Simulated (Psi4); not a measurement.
# SiHOF2 (SMILES O[Si](F)F) at UPBE0/6-311+G(d,p)

Aim: the energy change on altering one bond length of SiHOF2 at UPBE0/6-311+G**, from 2 runs. 

The results are computed with Psi4 1.11.

2 further runs of the same task are left out: 2 set aside as unsound or not needed.

## (1) The system as given

The species is SiHOF2 (5 atoms), meant as a doublet with charge 0. SMILES: `O[Si](F)F`. The shape is that of a PBE0-D4/def2-TZVP optimisation. This is one conformer, not always the lowest.

Bond lengths: O1–Si2 1.627 Å, Si2–F3 1.584 Å, Si2–F4 1.592 Å, O1–H5 0.959 Å. Angles: O1–Si2–F3 105.6°, O1–Si2–F4 111.0°, F3–Si2–F4 107.4°, Si2–O1–H5 118.5°.

## (2) The energy at UPBE0/6-311+G(d,p)

Contents of input.inp:

```
memory 1600 MB

molecule {
  0 2
  O
  Si 1 R2
  F 2 R3 1 A3
  F 2 R4 3 A4 1 D4
  H 1 R5 2 A5 3 D5

  R2 = 1.626887
  R3 = 1.583928
  A3 = 105.62012
  R4 = 1.592032
  A4 = 107.40597
  D4 = 118.49372
  R5 = 0.95927
  A5 = 118.48451
  D5 = 177.35451
  symmetry c1
}

set globals {
  basis                6-311+G**
  reference            uks
  puream               true
  e_convergence        1e-09
  d_convergence        1e-08
  scf_type             pk
  dft_radial_points    99
  dft_spherical_points 590
  maxiter              200
}

e_tot, wfn = energy('pbe0', return_wfn=True)
```

The run is started by

```console
$ psi4 -i input.inp -o input.out -n 1
```

input.out (excerpt; [...] marks lines left out):

```text
[...]
  Running in c1 symmetry.
[...]
  Nuclear repulsion =  177.109291194764381
[...]
  Multiplicity = 2
[...]
  Nalpha       = 21
  Nbeta        = 20
[...]
    Number of basis functions: 102
[...]
   @UKS iter   1:  -564.57790901242970   -3.32550e-01   8.59127e-03 DIIS/ADIIS
[...]
   @UKS iter  12:  -564.82065457174258   -1.09139e-11   8.26429e-09 DIIS
[...]
   @S^2 Observed:                7.513738296E-01
[...]
    Orbital Energies [Eh]
    ---------------------
    Alpha Occupied:
       1A    -66.349151     2A    -24.785078     3A    -24.783444
       4A    -19.249925     5A     -5.429109     6A     -3.764652
       7A     -3.763893     8A     -3.762416     9A     -1.261273
      10A     -1.242330    11A     -1.083880    12A     -0.632090
      13A     -0.566745    14A     -0.535549    15A     -0.505728
      16A     -0.487374    17A     -0.471263    18A     -0.458175
      19A     -0.437051    20A     -0.397237    21A     -0.269503
    Alpha Virtual:
      22A     -0.009062    23A      0.017553    24A      0.025603
      25A      0.031298    26A      0.068757    27A      0.086770
[...]
  @UKS Final Energy:  -564.82065457174258
   => Energetics <=
    Nuclear Repulsion Energy =            177.1092911947643813
    One-Electron Energy =               -1136.5832042959775663
    Two-Electron Energy =                 432.9318633980439586
    DFT Exchange-Correlation Energy =     -38.2786048685734457
    Empirical Dispersion Energy =           0.0000000000000000
    VV10 Nonlocal Energy =                  0.0000000000000000
    Total Energy =                       -564.8206545717425797
[...]
 Multipole Moments:
 ------------------------------------------------------------------------------------
     Multipole            Electronic (a.u.)      Nuclear  (a.u.)        Total (a.u.)
 ------------------------------------------------------------------------------------
 L = 1.  Multiply by 2.5417464519 to convert [e a0] to [Debye]
 Dipole X            :         -0.5436305            0.9405304            0.3968999
 Dipole Y            :         -0.5624505            1.4371550            0.8747045
 Dipole Z            :          2.5729819           -3.0038956           -0.4309137
 Magnitude           :                                                    1.0527698
[...]
```

Wall time 14 s (1 thread of Intel Xeon 6975P-C (Granite Rapids), shared host); peak memory 0.73 GiB.

## (3) The distorted shape, same level

Contents of run.py:

```python
import psi4

psi4.set_memory(1600000000)
psi4.set_num_threads(1)
psi4.core.set_output_file('f2hosi.out', False)

mol = psi4.geometry("""
0 2
O     -0.579707     1.372003    -0.361051
Si    -0.811407    -0.081697     0.331649
F      1.362100    -0.934000     0.772500
F     -1.521507    -1.087197    -0.677951
H     -1.347607     1.867303    -0.652951
symmetry c1
no_reorient
no_com
""")

psi4.set_options({
    'basis': '6-311+G**',
    'reference': 'uks',
    'puream': True,
    'e_convergence': 1e-09,
    'd_convergence': 1e-08,
    'scf_type': 'pk',
    'dft_radial_points': 99,
    'dft_spherical_points': 590,
    'maxiter': 200,
})

result, w = psi4.energy('pbe0', return_wfn=True)
psi4.oeprop(w, 'MAYER_INDICES', 'WIBERG_LOWDIN_INDICES', 'DIPOLE')
print('E =', round(result, 9))
```

The run is started by

```console
$ python run.py
```

f2hosi.out (excerpt; [...] marks lines left out):

```text
[...]
  Running in c1 symmetry.
[...]
  Nuclear repulsion =  156.298859823564754
[...]
  Multiplicity = 2
[...]
  Nalpha       = 21
  Nbeta        = 20
[...]
    Number of basis functions: 102
[...]
   @UKS iter   1:  -564.39831815051832   -5.14989e-01   9.26868e-03 DIIS/ADIIS
[...]
   @UKS iter  17:  -564.71864025653542   -4.77485e-12   8.03471e-09 DIIS
[...]
   @S^2 Observed:                7.736761530E-01
[...]
    Orbital Energies [Eh]
    ---------------------
    Alpha Occupied:
       1A    -66.396335     2A    -24.821154     3A    -24.705951
       4A    -19.284316     5A     -5.471698     6A     -3.807378
       7A     -3.805623     8A     -3.804134     9A     -1.285395
      10A     -1.117514    11A     -1.108655    12A     -0.653945
      13A     -0.589622    14A     -0.520414    15A     -0.518372
      16A     -0.472925    17A     -0.430898    18A     -0.420539
      19A     -0.358703    20A     -0.357644    21A     -0.320774
    Alpha Virtual:
      22A     -0.077885    23A     -0.031014    24A     -0.002655
      25A      0.024024    26A      0.054860    27A      0.069710
[...]
  @UKS Final Energy:  -564.71864025653542
   => Energetics <=
    Nuclear Repulsion Energy =            156.2988598235647544
    One-Electron Energy =               -1094.9552798093968704
    Two-Electron Energy =                 412.0830898904703190
    DFT Exchange-Correlation Energy =     -38.1453101611736258
    Empirical Dispersion Energy =           0.0000000000000000
    VV10 Nonlocal Energy =                  0.0000000000000000
    Total Energy =                       -564.7186402565354228
[...]
 Multipole Moments:
 ------------------------------------------------------------------------------------
     Multipole            Electronic (a.u.)      Nuclear  (a.u.)        Total (a.u.)
 ------------------------------------------------------------------------------------
 L = 1.  Multiply by 2.5417464519 to convert [e a0] to [Debye]
 Dipole X            :         33.4461054          -35.4883461           -2.0422407
 Dipole Y            :         13.4603547          -12.2665978            1.1937570
 Dipole Z            :         -3.8730293            3.6900077           -0.1830215
 Magnitude           :                                                    2.3726145
[...]
```

The script printed:

```text
E = -564.718640257
```

Wall time 17 s (1 thread of Intel Xeon 6975P-C (Granite Rapids), shared host); peak memory 0.72 GiB.

## (4) Outcome

Level: UPBE0/6-311+G**.

| quantity | value |
| --- | --- |
| first shape: total energy | -564.82065 Eh |
| first shape: dipole moment | 2.68 D |
| first shape: HOMO energy (highest over α and β) | -7.33 eV |
| first shape: LUMO energy (lowest over α and β) | -3.13 eV |
| first shape: ⟨S²⟩ | 0.751 |
| distorted shape: total energy | -564.71864 Eh |
| distorted shape: dipole moment | 6.03 D |
| distorted shape: HOMO energy (highest over α and β) | -8.73 eV |
| distorted shape: LUMO energy (lowest over α and β) | -4.94 eV |
| distorted shape: ⟨S²⟩ | 0.774 |
| energy change with the Si2–F3 bond stretched from 1.584 to 2.376 Å | 2.776 eV |

In words: With the Si2–F3 bond stretched from 1.584 to 2.376 Å the energy rises by 2.78 eV (64 kcal/mol). The first shape isn't relaxed at this level, so the change isn't measured from a minimum.
